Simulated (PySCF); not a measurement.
# C₈H₈: spin-spin couplings and electronic excitations at several levels of theory, part 2 of 3

PySCF 2.14.0. Atoms count from 0. Earlier steps stand in the parts before.

### Step 4. Spin-spin couplings: B3LYP/def2-TZVP

Job settings and geometry (Å):

```
{"job": {"kind": "j", "xc": "B3LYP", "basis": "def2-TZVP"}, "charge": 0, "multiplicity": 1}
C     -2.801501    -0.764523    -0.356956
C     -1.937012     0.249601    -0.233775
C     -0.476756     0.162825    -0.107214
C      0.220153    -1.057478    -0.109194
C      1.603835    -1.088906     0.014624
C      2.328471     0.098051     0.144166
C      1.653475     1.316532     0.147681
C      0.266525     1.345690     0.023093
H     -3.873680    -0.575660    -0.443814
H     -2.483770    -1.810686    -0.376114
H     -2.336396     1.270425    -0.221905
H     -0.329201    -1.996108    -0.209218
H      2.125633    -2.049019     0.010721
H      3.416276     0.070084     0.241502
H      2.209481     2.251807     0.247793
H     -0.259057     2.304687     0.026256
```

Level: B3LYP/def2-TZVP indirect spin-spin coupling, non-relativistic, gas phase.

Standard output:

```text
coarse grid: 13648 points
cycle   1  E = -309.7185592086  dE =  1.102e+00  |g| = 4.568e-01  |ddm| = 3.241e+00
cycle   2  E = -309.7062736936  dE =  1.229e-02  |g| = 5.083e-01  |ddm| = 8.376e-01
cycle   3  E = -309.7761698954  dE = -6.990e-02  |g| = 3.931e-02  |ddm| = 4.933e-01
cycle   4  E = -309.7763206155  dE = -1.507e-04  |g| = 2.931e-02  |ddm| = 4.701e-02
cycle   5  E = -309.7765323434  dE = -2.117e-04  |g| = 8.898e-03  |ddm| = 2.717e-02
cycle   6  E = -309.7765529815  dE = -2.064e-05  |g| = 2.909e-03  |ddm| = 8.913e-03
cycle   7  E = -309.7765551554  dE = -2.174e-06  |g| = 4.716e-04  |ddm| = 2.275e-03
final grid: 132640 points
cycle   8  E = -309.7650171303  dE = -7.460e-05  |g| = 6.075e-03  |ddm| = 1.516e-01
cycle   9  E = -309.7650149700  dE =  2.160e-06  |g| = 6.583e-03  |ddm| = 1.165e-02
cycle  10  E = -309.7650262262  dE = -1.126e-05  |g| = 8.389e-04  |ddm| = 5.522e-03
cycle  11  E = -309.7650263247  dE = -9.852e-08  |g| = 5.395e-04  |ddm| = 9.112e-04
cycle  12  E = -309.7650264043  dE = -7.959e-08  |g| = 9.331e-05  |ddm| = 4.730e-04
cycle  13  E = -309.7650264062  dE = -1.914e-09  |g| = 3.515e-05  |ddm| = 8.369e-05
cycle  14  E = -309.7650264065  dE = -2.923e-10  |g| = 6.382e-06  |ddm| = 2.635e-05
converged SCF energy = -309.7650264065

Indirect spin-spin couplings (Hz)
  i      j    bonds     total        FC       PSO       DSO        SD
  0 C    1 C    1     75.958    84.868    -9.050     0.140         -
  0 C    2 C    2      0.423     0.367     0.079    -0.024         -
  0 C    3 C    3      4.701     4.502     0.185     0.014         -
  0 C    4 C    4     -0.382    -0.358     0.024    -0.047         -
  0 C    5 C    5      0.580     0.673    -0.040    -0.053         -
  0 C    6 C    4      0.365     0.402     0.025    -0.062         -
  0 C    7 C    3      5.733     5.255     0.551    -0.072         -
  0 C    8 H    1    162.522   161.314     0.661     0.547         -
  0 C    9 H    1    155.751   154.512     0.634     0.605         -
  0 C   10 H    2      0.031     1.694    -1.182    -0.482         -
  0 C   11 H    4     -0.256    -0.176    -0.313     0.233         -
  0 C   13 H    6     -0.548    -0.478     0.166    -0.237         -
  0 C   14 H    5      0.354     0.417     0.194    -0.256         -
  0 C   15 H    4     -0.176    -0.239     0.317    -0.254         -
  1 C    2 C    1     59.059    61.291    -2.497     0.265         -
  1 C    3 C    2      3.072     2.972     0.097     0.004         -
  1 C    4 C    3      4.318     4.195     0.186    -0.064         -
  1 C    5 C    4     -1.272    -1.215     0.001    -0.058         -
  1 C    6 C    3      5.098     5.096     0.063    -0.060         -
  1 C    7 C    2      4.636     4.717    -0.096     0.016         -
  1 C    8 H    2      0.276     2.012    -1.256    -0.480         -
  1 C    9 H    2     -1.972    -0.168    -1.336    -0.468         -
  1 C   10 H    1    153.328   152.013     0.441     0.873         -
  1 C   11 H    3      3.639     3.815    -0.217     0.041         -
  1 C   12 H    4      0.569     0.624     0.234    -0.289         -
  1 C   13 H    5      0.806     0.877     0.225    -0.296         -
  1 C   15 H    3      6.326     6.381    -0.192     0.137         -
  2 C    3 C    1     62.716    68.970    -6.527     0.273         -
  2 C    4 C    2     -0.231    -0.229    -0.006     0.004         -
  2 C    5 C    3      8.212     7.799     0.402     0.011         -
  2 C    6 C    2     -0.321    -0.306    -0.017     0.003         -
  2 C    7 C    1     62.551    68.966    -6.682     0.268         -
  2 C    8 H    3     11.300    11.498     0.198    -0.396         -
  2 C    9 H    3      6.135     6.271    -0.180     0.043         -
  2 C   10 H    2      3.244     3.739    -0.404    -0.091         -
  2 C   11 H    2      1.018     2.175    -0.974    -0.183         -
  2 C   12 H    3      7.398     7.593     0.241    -0.435         -
  2 C   13 H    4     -1.440    -1.358     0.302    -0.385         -
  2 C   14 H    3      7.345     7.541     0.241    -0.438         -
  2 C   15 H    2      1.101     2.314    -1.015    -0.198         -
  3 C    4 C    1     62.869    69.716    -7.072     0.225         -
  3 C    5 C    2     -0.927    -1.008     0.095    -0.014         -
  3 C    6 C    3      7.934     7.543     0.390     0.001         -
  3 C    7 C    2      0.857     0.885    -0.030     0.002         -
  3 C    8 H    4     -0.393    -0.371     0.255    -0.276         -
  3 C    9 H    4     -0.333    -0.340    -0.289     0.296         -
  3 C   10 H    3      5.526     5.644     0.302    -0.420         -
  3 C   11 H    1    156.355   155.000     0.390     0.965         -
  3 C   12 H    2      2.236     3.499    -0.952    -0.311         -
  3 C   13 H    3      7.766     7.975     0.277    -0.486         -
  3 C   14 H    4     -1.336    -1.236     0.323    -0.422         -
  3 C   15 H    3      6.322     6.509     0.291    -0.478         -
  4 C    5 C    1     60.356    66.757    -6.618     0.217         -
  4 C    6 C    2     -0.422    -0.445     0.039    -0.016         -
  4 C    7 C    3      8.181     7.804     0.375     0.002         -
  4 C    8 H    5      0.332     0.388     0.196    -0.253         -
  4 C    9 H    5      0.396     0.386     0.088    -0.079         -
  4 C   10 H    4      0.675     0.736     0.257    -0.318         -
  4 C   11 H    2      1.301     2.573    -0.981    -0.291         -
  4 C   12 H    1    158.377   157.090     0.426     0.862         -
  4 C   13 H    2      2.199     3.385    -0.849    -0.337         -
  4 C   14 H    3      7.827     8.047     0.279    -0.500         -
  4 C   15 H    4     -0.987    -0.914     0.354    -0.427         -
  5 C    6 C    1     60.709    67.362    -6.868     0.216         -
  5 C    7 C    2     -0.933    -1.013     0.094    -0.014         -
  5 C    8 H    6     -0.428    -0.338     0.138    -0.228         -
  5 C    9 H    6     -0.363    -0.303     0.099    -0.159         -
  5 C   10 H    5      0.258     0.347     0.162    -0.251         -
  5 C   11 H    3      7.719     7.929     0.270    -0.479         -
  5 C   12 H    2      2.064     3.245    -0.847    -0.334         -
  5 C   13 H    1    159.459   158.173     0.437     0.849         -
  5 C   14 H    2      1.839     3.066    -0.884    -0.343         -
  5 C   15 H    3      7.623     7.834     0.277    -0.488         -
  6 C    7 C    1     61.641    68.237    -6.820     0.224         -
  6 C    8 H    5      0.714     0.773     0.176    -0.235         -
  6 C    9 H    5      0.356     0.425     0.134    -0.203         -
  6 C   11 H    4     -1.136    -1.057     0.344    -0.422         -
  6 C   12 H    3      7.828     8.047     0.282    -0.500         -
  6 C   13 H    2      1.996     3.222    -0.882    -0.344         -
  6 C   14 H    1    158.493   157.198     0.436     0.859         -
  6 C   15 H    2      1.805     3.023    -0.912    -0.306         -
  7 C    8 H    4     -0.343    -0.389     0.306    -0.260         -
  7 C    9 H    4     -0.710    -0.743     0.291    -0.258         -
  7 C   10 H    3      5.364     5.517    -0.327     0.174         -
  7 C   11 H    3      6.786     6.982     0.279    -0.475         -
  7 C   12 H    4     -1.296    -1.192     0.320    -0.424         -
  7 C   13 H    3      7.724     7.933     0.281    -0.489         -
  7 C   14 H    2      2.140     3.356    -0.900    -0.316         -
  7 C   15 H    1    156.758   155.447     0.374     0.937         -
  8 H    9 H    2      1.791     2.124     3.000    -3.333         -
  8 H   10 H    3      9.959    10.248     0.162    -0.451         -
  8 H   12 H    6     -0.275    -0.095     0.712    -0.893         -
  8 H   13 H    7      0.184     0.379     0.700    -0.896         -
  8 H   14 H    6     -0.189    -0.012     0.684    -0.861         -
  8 H   15 H    5      0.248     0.360     0.592    -0.704         -
  9 H   10 H    3     15.785    16.899     1.995    -3.108         -
  9 H   11 H    5      0.402    -0.136    -2.436     2.975         -
  9 H   13 H    7      0.222     0.376     0.611    -0.765         -
  9 H   14 H    6     -0.324    -0.127     0.752    -0.948         -
 10 H   11 H    4     -0.829    -0.437     1.280    -1.672         -
 10 H   12 H    5      0.388     0.655     1.046    -1.313         -
 10 H   13 H    6     -0.424    -0.197     0.875    -1.101         -
 11 H   12 H    3      6.868     7.003     0.100    -0.235         -
 11 H   13 H    4      0.627     1.020     1.368    -1.762         -
 11 H   14 H    5      0.207     0.609     1.384    -1.787         -
 11 H   15 H    4      1.306     1.723     1.456    -1.872         -
 12 H   13 H    3      6.205     6.360     0.266    -0.421         -
 12 H   14 H    4      0.798     1.208     1.422    -1.831         -
 13 H   14 H    3      6.384     6.551     0.273    -0.439         -
 13 H   15 H    4      0.685     1.085     1.391    -1.790         -
 14 H   15 H    3      6.492     6.633     0.166    -0.307         -
```

Run time: 59 s. Hardware: 1 thread, shared host.

This basis has no tight s functions, so the Fermi-contact terms are rough.

This run: J(C0,H8) 162.5 Hz, J(C5,H13) 159.5 Hz, J(C4,H12) 158.4 Hz (means over like pairs).

### Step 5. J couplings: B3LYP/6-31G*

Same as in step 4 but for these lines:

```diff
@@ -1,2 +1,2 @@
-{"job": {"kind": "j", "xc": "B3LYP", "basis": "def2-TZVP"}, "charge": 0, "multiplicity": 1}
+{"job": {"kind": "j", "xc": "B3LYP", "basis": "6-31G*"}, "charge": 0, "multiplicity": 1}
 C     -2.801501    -0.764523    -0.356956
```

Level: B3LYP/6-31G* indirect spin-spin coupling, non-relativistic, gas phase.

Standard output:

```text
coarse grid: 13648 points
cycle   1  E = -309.6513670650  dE =  1.128e+00  |g| = 4.353e-01  |ddm| = 4.051e+00
cycle   2  E = -309.6533551162  dE = -1.988e-03  |g| = 4.388e-01  |ddm| = 1.042e+00
cycle   3  E = -309.7073934535  dE = -5.404e-02  |g| = 2.784e-02  |ddm| = 5.561e-01
cycle   4  E = -309.7073879826  dE =  5.471e-06  |g| = 2.650e-02  |ddm| = 5.743e-02
cycle   5  E = -309.7075740258  dE = -1.860e-04  |g| = 7.920e-03  |ddm| = 3.585e-02
cycle   6  E = -309.7075905254  dE = -1.650e-05  |g| = 2.194e-03  |ddm| = 1.033e-02
cycle   7  E = -309.7075918272  dE = -1.302e-06  |g| = 3.176e-04  |ddm| = 2.305e-03
final grid: 132640 points
cycle   8  E = -309.6415885611  dE = -2.482e-05  |g| = 5.705e-03  |ddm| = 3.509e-02
cycle   9  E = -309.6415885104  dE =  5.070e-08  |g| = 5.839e-03  |ddm| = 1.330e-02
cycle  10  E = -309.6415980233  dE = -9.513e-06  |g| = 4.277e-04  |ddm| = 6.842e-03
cycle  11  E = -309.6415980546  dE = -3.129e-08  |g| = 2.371e-04  |ddm| = 6.075e-04
cycle  12  E = -309.6415980699  dE = -1.528e-08  |g| = 4.825e-05  |ddm| = 2.954e-04
cycle  13  E = -309.6415980704  dE = -4.939e-10  |g| = 2.309e-05  |ddm| = 6.921e-05
converged SCF energy = -309.6415980704

Indirect spin-spin couplings (Hz)
  i      j    bonds     total        FC       PSO       DSO        SD
  0 C    1 C    1     90.017    98.035    -8.162     0.144         -
  0 C    2 C    2     -2.495    -2.531     0.059    -0.023         -
  0 C    3 C    3      5.422     5.260     0.148     0.015         -
  0 C    4 C    4     -1.531    -1.502     0.018    -0.047         -
  0 C    5 C    5      2.472     2.556    -0.031    -0.053         -
  0 C    6 C    4     -1.163    -1.126     0.025    -0.062         -
  0 C    7 C    3      6.736     6.349     0.459    -0.072         -
  0 C    8 H    1    171.162   170.282     0.273     0.607         -
  0 C    9 H    1    166.147   165.233     0.248     0.665         -
  0 C   10 H    2     -3.462    -1.848    -1.141    -0.473         -
  0 C   11 H    4     -0.857    -0.839    -0.252     0.235         -
  0 C   12 H    5      0.363     0.437     0.101    -0.175         -
  0 C   13 H    6     -1.212    -1.103     0.126    -0.236         -
  0 C   14 H    5      0.573     0.679     0.149    -0.256         -
  0 C   15 H    4     -0.966    -0.956     0.244    -0.253         -
  1 C    2 C    1     72.990    74.871    -2.151     0.270         -
  1 C    3 C    2     -0.318    -0.394     0.071     0.004         -
  1 C    4 C    3      4.414     4.329     0.149    -0.064         -
  1 C    5 C    4     -2.576    -2.524     0.006    -0.058         -
  1 C    6 C    3      4.836     4.835     0.061    -0.060         -
  1 C    7 C    2     -0.470    -0.401    -0.086     0.017         -
  1 C    8 H    2     -4.095    -2.389    -1.236    -0.471         -
  1 C    9 H    2     -4.149    -2.381    -1.311    -0.457         -
  1 C   10 H    1    158.641   157.552     0.160     0.929         -
  1 C   11 H    3      3.328     3.458    -0.175     0.045         -
  1 C   12 H    4      0.241     0.337     0.191    -0.287         -
  1 C   13 H    5      1.053     1.166     0.181    -0.294         -
  1 C   15 H    3      5.505     5.543    -0.182     0.144         -
  2 C    3 C    1     86.072    91.438    -5.643     0.277         -
  2 C    4 C    2     -0.705    -0.672    -0.037     0.005         -
  2 C    5 C    3      7.534     7.176     0.348     0.011         -
  2 C    6 C    2     -0.729    -0.694    -0.038     0.003         -
  2 C    7 C    1     86.132    91.634    -5.774     0.272         -
  2 C    8 H    3     10.102    10.359     0.134    -0.391         -
  2 C    9 H    3      5.711     5.864    -0.201     0.048         -
  2 C   10 H    2      1.700     2.165    -0.386    -0.079         -
  2 C   11 H    2     -1.280    -0.168    -0.941    -0.171         -
  2 C   12 H    3      6.131     6.406     0.156    -0.431         -
  2 C   13 H    4     -2.367    -2.212     0.227    -0.382         -
  2 C   14 H    3      6.114     6.390     0.158    -0.434         -
  2 C   15 H    2     -1.138     0.016    -0.967    -0.187         -
  3 C    4 C    1     90.144    96.024    -6.110     0.230         -
  3 C    5 C    2     -1.633    -1.680     0.059    -0.013         -
  3 C    6 C    3      7.384     7.048     0.334     0.002         -
  3 C    7 C    2     -0.773    -0.738    -0.039     0.003         -
  3 C    8 H    4     -1.182    -1.099     0.190    -0.273         -
  3 C    9 H    4     -1.050    -1.062    -0.287     0.298         -
  3 C   10 H    3      4.680     4.862     0.234    -0.416         -
  3 C   11 H    1    156.355   155.221     0.113     1.021         -
  3 C   12 H    2     -1.469    -0.233    -0.935    -0.301         -
  3 C   13 H    3      6.519     6.802     0.198    -0.482         -
  3 C   14 H    4     -2.314    -2.151     0.256    -0.419         -
  3 C   15 H    3      5.216     5.466     0.223    -0.473         -
  4 C    5 C    1     85.950    91.441    -5.713     0.222         -
  4 C    6 C    2     -1.075    -1.069     0.010    -0.015         -
  4 C    7 C    3      7.136     6.806     0.327     0.003         -
  4 C    8 H    5      0.611     0.716     0.148    -0.252         -
  4 C    9 H    5      0.669     0.690     0.057    -0.078         -
  4 C   10 H    4      0.257     0.374     0.199    -0.316         -
  4 C   11 H    2     -1.919    -0.695    -0.943    -0.281         -
  4 C   12 H    1    157.516   156.453     0.144     0.920         -
  4 C   13 H    2     -1.058     0.107    -0.838    -0.326         -
  4 C   14 H    3      6.491     6.785     0.200    -0.495         -
  4 C   15 H    4     -1.899    -1.753     0.278    -0.424         -
  5 C    6 C    1     86.450    92.143    -5.914     0.220         -
  5 C    7 C    2     -1.617    -1.663     0.059    -0.013         -
  5 C    8 H    6     -1.173    -1.050     0.104    -0.227         -
  5 C    9 H    6     -1.070    -0.990     0.079    -0.159         -
  5 C   10 H    5      0.564     0.685     0.129    -0.250         -
  5 C   11 H    3      6.446     6.728     0.193    -0.475         -
  5 C   12 H    2     -1.136     0.024    -0.837    -0.323         -
  5 C   13 H    1    158.727   157.672     0.148     0.907         -
  5 C   14 H    2     -1.387    -0.188    -0.867    -0.332         -
  5 C   15 H    3      6.321     6.607     0.198    -0.484         -
  6 C    7 C    1     88.761    94.438    -5.906     0.228         -
  6 C    8 H    5      0.970     1.071     0.133    -0.234         -
  6 C    9 H    5      0.664     0.763     0.103    -0.202         -
  6 C   10 H    4     -0.485    -0.412     0.131    -0.203         -
  6 C   11 H    4     -2.104    -1.954     0.269    -0.419         -
  6 C   12 H    3      6.496     6.790     0.202    -0.496         -
  6 C   13 H    2     -1.331    -0.132    -0.866    -0.333         -
  6 C   14 H    1    157.476   156.407     0.152     0.917         -
  6 C   15 H    2     -1.468    -0.279    -0.893    -0.296         -
  7 C    8 H    4     -1.009    -0.996     0.245    -0.258         -
  7 C    9 H    4     -1.400    -1.369     0.226    -0.256         -
  7 C   10 H    3      4.581     4.700    -0.298     0.179         -
  7 C   11 H    3      5.545     5.808     0.208    -0.470         -
  7 C   12 H    4     -2.201    -2.035     0.255    -0.421         -
  7 C   13 H    3      6.448     6.733     0.200    -0.485         -
  7 C   14 H    2     -1.415    -0.220    -0.890    -0.305         -
  7 C   15 H    1    156.577   155.489     0.094     0.993         -
  8 H    9 H    2     -1.321    -0.079     1.998    -3.240         -
  8 H   10 H    3     10.932    11.533    -0.181    -0.420         -
  8 H   12 H    6     -0.524    -0.158     0.519    -0.885         -
  8 H   14 H    6     -0.434    -0.078     0.498    -0.854         -
  8 H   15 H    5      0.246     0.526     0.417    -0.696         -
  9 H   10 H    3     16.067    17.788     1.352    -3.073         -
  9 H   11 H    5      1.267     0.046    -1.733     2.954         -
  9 H   12 H    6     -0.205    -0.129     0.134    -0.210         -
  9 H   13 H    7      0.197     0.504     0.453    -0.760         -
  9 H   14 H    6     -0.591    -0.201     0.552    -0.941         -
 10 H   11 H    4     -1.233    -0.533     0.952    -1.652         -
 10 H   12 H    5      0.235     0.751     0.786    -1.302         -
 10 H   13 H    6     -0.702    -0.267     0.657    -1.093         -
 10 H   15 H    4      0.262    -0.494    -1.211     1.968         -
 11 H   12 H    3      7.646     7.992    -0.141    -0.204         -
 11 H   13 H    4      0.209     0.949     1.005    -1.745         -
 11 H   15 H    4      0.870     1.642     1.082    -1.854         -
 12 H   13 H    3      6.882     7.277    -0.007    -0.388         -
 12 H   14 H    4      0.433     1.199     1.047    -1.814         -
 13 H   14 H    3      7.072     7.482    -0.003    -0.407         -
 13 H   15 H    4      0.275     1.027     1.021    -1.773         -
 14 H   15 H    3      7.240     7.605    -0.089    -0.275         -
```

Run time: 15 s. Hardware: 1 thread, shared host.

The basis is not made for couplings: without tight functions at the nuclei these values are rough.

This run: J(C0,H8) 171.2 Hz, J(C0,H9) 166.1 Hz, J(C5,H13) 158.7 Hz (means over like pairs).

(Part 2 of 3 ends here.)
